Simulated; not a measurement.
**BeBr2: a single-point run**

The task is a single-point run on BeBr2. The structure is shown as the input types it. The cell is built on a prototype (fluorite) and needn't be the phase found in nature.

Program: an electronic-structure code. Level of theory: density functional or hybrid calculation with the settings of its input, plane waves (as first typed). These are calculated values, not measurements.

2 further runs of the same task are left out: 1 for a known fault of the program, 1 that didn't finish.

### Step 1. The system as given

The structure is cubic, space group Fm-3m (No. 225). The conventional cell has a = 6.477 Å, b = 6.477 Å, c = 6.477 Å, α = 90.00°, β = 90.00°, γ = 90.00°. Be (site symmetry m-3m) has 8 Br at 2.80 Å as nearest neighbours. Around Br (site symmetry -43m) lie 4 Be at 2.80 Å.

The input asks for a charge of -2 e on the cell.

Coordinates:

```cif
data_structure
_symmetry_space_group_name_H-M 'P 1'
_symmetry_Int_Tables_number 1
_cell_length_a 4.5796
_cell_length_b 4.5796
_cell_length_c 4.5796
_cell_angle_alpha 60.000
_cell_angle_beta 60.000
_cell_angle_gamma 60.000
_cell_volume 67.92
loop_
_atom_site_label
_atom_site_type_symbol
_atom_site_fract_x
_atom_site_fract_y
_atom_site_fract_z
_atom_site_occupancy
Be1 Be 0.00000 0.00000 0.00000 1
Br1 Br 0.25000 0.25000 0.25000 1
Br2 Br 0.75000 0.75000 0.75000 1
```

### Step 2. The run

input.yaml reads:

```yaml
crystal:
  lattice:
    - [0.0, 3.2382838736, 3.2382838736]
    - [3.2382838736, 0.0, 3.2382838736]
    - [3.2382838736, 3.2382838736, 0.0]
  atoms:
    - { symbol: Be, position: [0.0, 0.0, 0.0] }
    - { symbol: Br, position: [0.25, 0.25, 0.25] }
    - { symbol: Br, position: [0.75, 0.75, 0.75] }
kpoints:
  mp_grid: { grid: [4, 4, 4] }
hamiltonian:
  xc: hse06
scf:
  occupations: { method: fixed }
  n_extra_bands: 4
  max_iter: 70
output:
  forces: true
  stress: true
  eigenvalues: true
total_charge: -2
```

Run with:

```console
> dft run input.yaml --threads 4 --pin off --max-ram 3686MiB --backend cpu --events-out ev --progress --plain --runs-dir out
```

What happens when this is run?

This run ends as converged, with warnings (metallic iterate, metallic semilocal start, stress exchange threshold loose). Its log warns: «output.stress: scf.convergence.dr2_threshold = 1e-7 eV (the SCF's general default) is looser than the 3e-10 eV advised for a printed stress (1e-10 eV for each atom of the ...»

The suspect setting: total_charge is -2. The net charge is not the one intended, so the run treats another number of electrons.

The test: delete total_charge (the default then holds).

Run times: of two timed runs behind this (inputs of 3 atoms), the shorter took 36 s of wall time and the longer 38 s, on 4 threads (processor not recorded). Among them: HSE06 single point, 38 s. The program was a development build.
